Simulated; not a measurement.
# C2H4BClSi: harmonic frequencies at the relaxed geometry, by script

All numbers are computed with an electronic-structure code through its Python package. Level of theory: CAM-B3LYP/def2-SVP.

## (1) Starting point

Bond lengths: C1–C2 1.327 Å, C2–B3 1.686 Å, C2–Si4 1.767 Å, B3–Si4 1.815 Å, Si4–Cl5 2.156 Å, C1–H6 1.142 Å, C1–H7 1.052 Å, B3–H8 1.162 Å, Si4–H9 1.456 Å. Angles (14 of 15 angles, heavy atoms first): C1–C2–B3 147.0°, C1–C2–Si4 149.4°, B3–C2–Si4 63.4°, C2–B3–Si4 60.5°, C2–Si4–B3 56.2°, C2–Si4–Cl5 109.2°, B3–Si4–Cl5 109.6°, C2–C1–H6 117.0°, C2–C1–H7 123.5°, C2–B3–H8 148.2°, Si4–B3–H8 150.3°, C2–Si4–H9 120.0°, B3–Si4–H9 124.1°, Cl5–Si4–H9 120.8°.

Input file c2h4bclsi.xyz:

```xyz
9

C     0.76020    0.25440   -1.54890
C     0.21740   -0.06610   -0.38130
B    -0.27380   -1.29930    0.65890
Si   -0.34900    0.42580    1.21810
Cl   -2.37470    1.14680    1.06300
H     0.83370    1.36630   -1.79890
H     1.01650   -0.45380   -2.28350
H    -0.32290   -2.43750    0.88680
H     0.58120    1.01730    2.16870
```

## (2) Script

The input, freq.py:

```python
"""Harmonic frequencies of C2H4BClSi at its relaxed geometry."""

import dft as az
import numpy as np

c2h4bclsi = az.Crystal.molecule_from_extxyz("c2h4bclsi.xyz")

job = c2h4bclsi.calculation().basis(gaussian="def2-SVP").functional("cam_b3lyp")
symbols = [site.symbol for site in c2h4bclsi.cartesian_sites]
start = np.array([site.position_ang for site in c2h4bclsi.cartesian_sites], dtype=float)
data = job.relax(force_tolerance=0.003).run(threads=1).report
end = np.array(data["positions_ang"])

print("bond        before    after (A)")
for i, j in [(0, 1), (0, 5), (0, 6), (1, 2), (1, 3), (2, 3), (2, 7), (3, 4), (3, 8)]:
    d0, d1 = (np.linalg.norm(xyz[i] - xyz[j]) for xyz in (start, end))
    print(f"{symbols[i]}{i}-{symbols[j]}{j}".ljust(10), f"{d0:8.4f} {d1:8.4f}")

# frequencies need a stationary point, so they are taken at the relaxed geometry
minimum = az.Crystal.molecule()
for symbol, xyz in zip(symbols, end):
    minimum = minimum.atom(symbol, xyz.tolist())
vibrating = (
    minimum.calculation()
    .basis(gaussian="def2-SVP")
    .functional("cam_b3lyp")
    .phonons(temperatures=(298.15, 498.15, 100))
)
vib = vibrating.run(threads=1).report["vibrations"]
sums = vib["harmonic_sums"]
modes = [m["omega_inv_cm"] for m in sums["modes_at_gamma"] if m["rigid_motion"] == "no"]
for number, w in enumerate(modes, start=1):
    print(f"mode {number:2d} {w:9.1f} 1/cm {w / 8065.544 * 1000:8.2f} meV")
print("imaginary modes:", sum(w < 0 for w in modes), " zero-point energy:", round(sums["zero_point_energy_ev"], 4), "eV")
print("T (K)   F_vib (eV)   S_vib (meV/K)   C_vib (meV/K)")
for row in zip(sums["temperatures_k"], sums["vibrational_free_energy_ev"], vib["entropy_ev_per_k"], vib["heat_capacity_ev_per_k"]):
    print(f"{row[0]:6.1f} {row[1]:11.4f} {1000 * row[2]:13.4f} {1000 * row[3]:15.4f}")
```

## (3) What the engine is handed

The package turns the script's settings into the engine's input (first run):

```yaml
crystal:
  periodic: [false, false, false]
  atoms:
    - { symbol: C, position_ang: [0.7602, 0.2544, -1.5489] }
    - { symbol: C, position_ang: [0.2174, -0.0661, -0.3813] }
    - { symbol: B, position_ang: [-0.2738, -1.2993, 0.6589] }
    - { symbol: Si, position_ang: [-0.349, 0.4258, 1.2181] }
    - { symbol: Cl, position_ang: [-2.3747, 1.1468, 1.063] }
    - { symbol: H, position_ang: [0.8337, 1.3663, -1.7989] }
    - { symbol: H, position_ang: [1.0165, -0.4538, -2.2835] }
    - { symbol: H, position_ang: [-0.3229, -2.4375, 0.8868] }
    - { symbol: H, position_ang: [0.5812, 1.0173, 2.1687] }
basis:
  gaussian:
    orbitals: def2-SVP
hamiltonian:
  xc: cam_b3lyp
relax:
  f_tol: 0.003
```

## (4) The run

The run is started by

```sh
$ python freq.py
```

**Question.** How long does this script take on 1 thread of Arm Neoverse V1, shared host, and how much memory does it need?

About 8.1 min, with a peak of 0.33 GiB.
